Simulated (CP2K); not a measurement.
# MNDO run of CH7AlOSi (SMILES OC[SiH2][AlH2])

What is the energy difference between two shapes of CH7AlOSi at MNDO? 

The results are computed with CP2K 2026.2.

3 further runs of the same task are left out: 3 that didn't finish.

**1. Starting point**

The species is CH7AlOSi (11 atoms), meant as a singlet with charge 0. SMILES: `OC[SiH2][AlH2]`. Geometry: a rough force-field guess. This is one conformer, not always the lowest.

Bond lengths: O1–C2 1.351 Å, C2–Si3 1.858 Å, Si3–Al4 2.404 Å, O1–H5 1.002 Å, C2–H6 1.128 Å, C2–H7 1.102 Å, Si3–H8 1.408 Å, Si3–H9 1.535 Å, Al4–H10 1.528 Å, Al4–H11 1.618 Å. Some angles: O1–C2–Si3 107.6°, C2–Si3–Al4 110.5°, O1–C2–H6 111.0°, O1–C2–H7 111.9°, Si3–C2–H6 111.1°, Si3–C2–H7 108.4°, C2–O1–H5 110.9°, C2–Si3–H8 111.6°, C2–Si3–H9 107.5°, Al4–Si3–H8 111.2°.

**2. Energy and gradient at MNDO**

qs.inp reads:

```
&GLOBAL
  PROJECT_NAME qs
  RUN_TYPE ENERGY_FORCE
  PRINT_LEVEL MEDIUM
&END GLOBAL
&FORCE_EVAL
  METHOD QS
  &DFT
    &QS
      METHOD MNDO
      EPS_DEFAULT 1.0E-10
      &SE
        &COULOMB
          CUTOFF [angstrom] 50
          RC_RANGE [angstrom] 0
        &END COULOMB
        &EXCHANGE
          CUTOFF [angstrom] 50
          RC_RANGE [angstrom] 0
        &END EXCHANGE
      &END SE
    &END QS
    &POISSON
      PERIODIC NONE
      POISSON_SOLVER ANALYTIC
    &END POISSON
    ! self-consistent field
    &SCF
      SCF_GUESS ATOMIC
      EPS_SCF 1.0E-07
      MAX_SCF 100
      ADDED_MOS 2
      &DIAGONALIZATION
        ALGORITHM STANDARD
      &END DIAGONALIZATION
      &MIXING
        METHOD DIRECT_P_MIXING
        ALPHA 0.4
      &END MIXING
    &END SCF
    ! extra output
    &PRINT
      &MOMENTS
        PERIODIC F
        REFERENCE COM
        MAX_MOMENT 1
      &END MOMENTS
      &MO ON
        ENERGIES T
        OCCUPATION_NUMBERS T
        NDIGITS 6
        &EACH
          QS_SCF 0
        &END EACH
        ADD_LAST NUMERIC
      &END MO
      &HIRSHFELD OFF
      &END HIRSHFELD
    &END PRINT
  &END DFT
  &SUBSYS
    &CELL
      ABC 14 14.1 14.1
      PERIODIC NONE
    &END CELL
    &COORD
      O      5.007600     8.468100     6.964500
      C      5.932300     8.365000     7.944500
      Si     6.568200     6.619300     7.933600
      Al     7.807500     6.186500     5.919100
      H      5.444600     8.620400     6.075600
      H      6.769900     9.104100     7.790000
      H      5.503000     8.571800     8.938500
      H      5.525900     5.688000     8.100100
      H      7.545200     6.475300     9.108700
      H      8.992400     7.068300     5.526200
      H      7.223500     4.995900     4.991300
    &END COORD
  &END SUBSYS
  &PRINT
    &FORCES ON
    &END FORCES
  &END PRINT
&END FORCE_EVAL
```

On the command line:

```bash
OMP_NUM_THREADS=1 cp2k.psmp -i qs.inp -o qs.out
```

The log of the run:

```text
CP2K| version string:                                       CP2K version 2026.2
[...]
 GLOBAL| Method name                                                        CP2K
[...]
 GLOBAL| Run type                                                   ENERGY_FORCE
[...]
                             - Atoms:                                         11
[...]
                             - Spherical basis functions:                     23
[...]
 Number of electrons:                                                         24
[...]
     1 P_Mix/Diag. 0.40E+00    0.0     0.71852215       -19.2916821309 -1.93E+01
[...]
    24 DIIS/Diag.  0.24E-07    0.0     0.00000001       -25.0902562857  4.26E-14
  *** SCF run converged in    24 steps ***
  Core-core repulsion energy [eV]:                           1343.99419457877275
  Core Hamiltonian energy [eV]:                             -1043.15495626591951
  Two-electron integral energy [eV]:                        -1967.15966632404889
  Electronic energy [eV]:                                   -2026.73478942794395
  Total energy [eV]:                                         -682.74059484917143
  Atomic reference energy [eV]:                               682.99249358560360
  Heat of formation [kcal/mol]:                                 5.80892332053010
[...]
 SE_DIPOLE| Moment [Debye]         -1.14214762      -0.10631663       0.04700542
 SE_DIPOLE| Derivative [a.u.]       0.00000000       0.00000000       0.00000000
 ENERGY| Total FORCE_EVAL ( QS ) energy [hartree]            -25.090256285685868
 FORCES| Atomic forces [hartree/bohr]
 FORCES|   Atom     x               y               z               |f|
 FORCES|      1 -2.83182826E-02  2.21190531E-02 -8.36419132E-02   9.10337700E-02
 FORCES|      2  5.54319845E-02 -2.66902353E-02  2.11591915E-02   6.50598567E-02
 FORCES|      3  3.81919121E-02 -9.83088064E-03  2.26513769E-02   4.54791517E-02
 FORCES|      4 -8.19531521E-03 -1.38298065E-02 -1.13527265E-02   1.96802220E-02
 FORCES|      5 -2.40390916E-02 -4.40791883E-03  4.47639878E-02   5.10011988E-02
 FORCES|      6 -1.53175017E-03 -1.26716179E-03  6.12867755E-03   6.44303082E-03
 FORCES|      7 -8.46596418E-03  6.57280028E-03  6.45197690E-03   1.25100863E-02
 FORCES|      8  9.05971751E-03  9.05985936E-03 -6.01607991E-04   1.28265921E-02
 FORCES|      9 -2.97591644E-02  3.70806131E-03 -3.49132032E-02   4.60248774E-02
 FORCES|     10 -2.46490303E-02 -2.18193285E-02  4.77500819E-03   3.32634709E-02
 FORCES|     11  2.22749844E-02  3.63855576E-02  2.45792320E-02   4.92363928E-02
 FORCES| Sum    -2.28983499E-16 -2.63677968E-16  5.68989300E-16
 FORCES| Total atomic force                                       6.67613913E-16
[...]
```

It took 0.22 s on 1 thread of Arm Neoverse V2, shared host.

**3. The distorted shape, same level**

run.inp reads:

```
&GLOBAL
  PROJECT_NAME run
  RUN_TYPE ENERGY_FORCE
  PRINT_LEVEL MEDIUM
&END GLOBAL

&FORCE_EVAL
  METHOD Quickstep
  &DFT
    &QS
      METHOD MNDO
      EPS_DEFAULT 1.0E-10
      &SE
        &COULOMB
          CUTOFF [angstrom] 50
          RC_RANGE [angstrom] 0
        &END COULOMB
        &EXCHANGE
          CUTOFF [angstrom] 50
          RC_RANGE [angstrom] 0
        &END EXCHANGE
      &END SE
    &END QS
    &POISSON
      PERIODIC NONE
      POISSON_SOLVER ANALYTIC
    &END POISSON
    &SCF
      SCF_GUESS ATOMIC
      EPS_SCF 1.0E-07
      MAX_SCF 100
      ADDED_MOS 2
      &DIAGONALIZATION
        ALGORITHM STANDARD
      &END DIAGONALIZATION
      &MIXING
        METHOD DIRECT_P_MIXING
        ALPHA 0.4
      &END MIXING
    &END SCF
    ! extra output
    &PRINT
      &MOMENTS
        PERIODIC F
        REFERENCE COM
        MAX_MOMENT 1
      &END MOMENTS
      &MO ON
        ENERGIES T
        OCCUPATION_NUMBERS T
        NDIGITS 6
        &EACH
          QS_SCF 0
        &END EACH
        ADD_LAST NUMERIC
      &END MO
      &HIRSHFELD OFF
      &END HIRSHFELD
    &END PRINT
  &END DFT
  ! structure
  &SUBSYS
    ! vacuum box
    &CELL
      ABC 14 14 14.2
      PERIODIC NONE
    &END CELL
    &COORD
      O      5.019538     8.146479     6.969206
      C      5.871968     8.258634     7.876602
      Si     6.649897     6.491102     8.014278
      Al     7.861350     6.069851     5.966797
      H      5.306384     8.592643     6.200210
      H      6.735019     9.020329     7.852907
      H      5.535108     8.315288     8.904363
      H      5.549241     5.550574     8.070332
      H      7.482913     6.434445     9.188783
      H      8.980462     6.952740     5.596088
      H      7.331573     4.979671     5.011217
    &END COORD
  &END SUBSYS
  &PRINT
    &FORCES ON
    &END FORCES
  &END PRINT
&END FORCE_EVAL
```

On the command line:

```bash
OMP_NUM_THREADS=1 cp2k.psmp -i run.inp -o run.out
```

The log of the run:

```text
CP2K| version string:                                       CP2K version 2026.2
[...]
 GLOBAL| Method name                                                        CP2K
[...]
 GLOBAL| Run type                                                   ENERGY_FORCE
[...]
                             - Atoms:                                         11
[...]
                             - Spherical basis functions:                     23
[...]
 Number of electrons:                                                         24
[...]
     1 P_Mix/Diag. 0.40E+00    0.0     0.69844075       -19.0916366878 -1.91E+01
[...]
    23 DIIS/Diag.  0.47E-07    0.0     0.00000010       -25.0660534314  0.00E+00
  *** SCF run converged in    23 steps ***
  Core-core repulsion energy [eV]:                           1368.41442419126452
  Core Hamiltonian energy [eV]:                             -1044.69785589034950
  Two-electron integral energy [eV]:                        -2011.59713998407847
  Electronic energy [eV]:                                   -2050.49642588238885
  Total energy [eV]:                                         -682.08200169112411
  Atomic reference energy [eV]:                               682.99249358560360
  Heat of formation [kcal/mol]:                                20.99644354674512
[...]
 SE_DIPOLE| Moment [Debye]         -1.02612959      -0.74433239      -0.13229097
 SE_DIPOLE| Derivative [a.u.]       0.00000000       0.00000000       0.00000000
 ENERGY| Total FORCE_EVAL ( QS ) energy [hartree]            -25.066053431412861
 FORCES| Atomic forces [hartree/bohr]
 FORCES|   Atom     x               y               z               |f|
 FORCES|      1 -1.56667840E-01  5.59109515E-03 -1.52264102E-01   2.18541596E-01
 FORCES|      2  2.06309494E-01 -4.14637142E-02  1.61943599E-01   2.65534510E-01
 FORCES|      3  7.59659931E-03 -4.46408021E-03 -4.49036973E-03   9.88937579E-03
 FORCES|      4 -1.12177110E-02 -9.40243912E-03 -3.89521691E-04   1.46422207E-02
 FORCES|      5 -8.39816073E-03  1.27046845E-02 -2.51327113E-02   2.93869238E-02
 FORCES|      6 -2.13319817E-02 -4.92299124E-03 -1.03715984E-02   2.42251799E-02
 FORCES|      7 -2.55924855E-02  1.69427950E-02  2.51535120E-02   3.96829029E-02
 FORCES|      8  2.05757541E-02  1.47037633E-02  3.19899270E-03   2.54910939E-02
 FORCES|      9 -1.36834237E-02 -7.43122358E-04 -1.84220989E-02   2.29600096E-02
 FORCES|     10 -1.37212665E-02 -1.43410110E-02  1.26258332E-03   1.98879830E-02
 FORCES|     11  1.61310220E-02  2.53950203E-02  1.95117155E-02   3.58583877E-02
 FORCES| Sum     1.17961196E-16  1.17961196E-16 -1.33226763E-15
 FORCES| Total atomic force                                       1.34267149E-15
[...]
```

Wall time 0.22 s (1 thread of Arm Neoverse V2, shared host).

**4. Summary of results**

Level: MNDO.

```
                                                  quantity          value
                                 first shape: total energy   -25.09026 Eh
                                first shape: dipole moment         1.15 D
                                  first shape: HOMO energy       -9.13 eV
                                  first shape: LUMO energy       -0.81 eV
                                first shape: HOMO–LUMO gap        8.32 eV
    first shape: heat of formation at this unrelaxed shape   5.8 kcal/mol
                     first shape: largest force on an atom     4.681 eV/Å
                             distorted shape: total energy   -25.06605 Eh
                            distorted shape: dipole moment         1.27 D
                              distorted shape: HOMO energy       -8.77 eV
                              distorted shape: LUMO energy       -0.62 eV
                            distorted shape: HOMO–LUMO gap        8.15 eV
distorted shape: heat of formation at this unrelaxed shape  21.0 kcal/mol
                 distorted shape: largest force on an atom    13.654 eV/Å
                    energy change with the atoms displaced       0.659 eV
```

What this shows: With the atoms displaced the energy rises by 0.66 eV (63.5 kJ/mol). The first shape isn't relaxed at this level, so the change isn't measured from a minimum. The largest force (first shape) is 4.68 eV/Å: the shape isn't a stationary point for this species at this level.
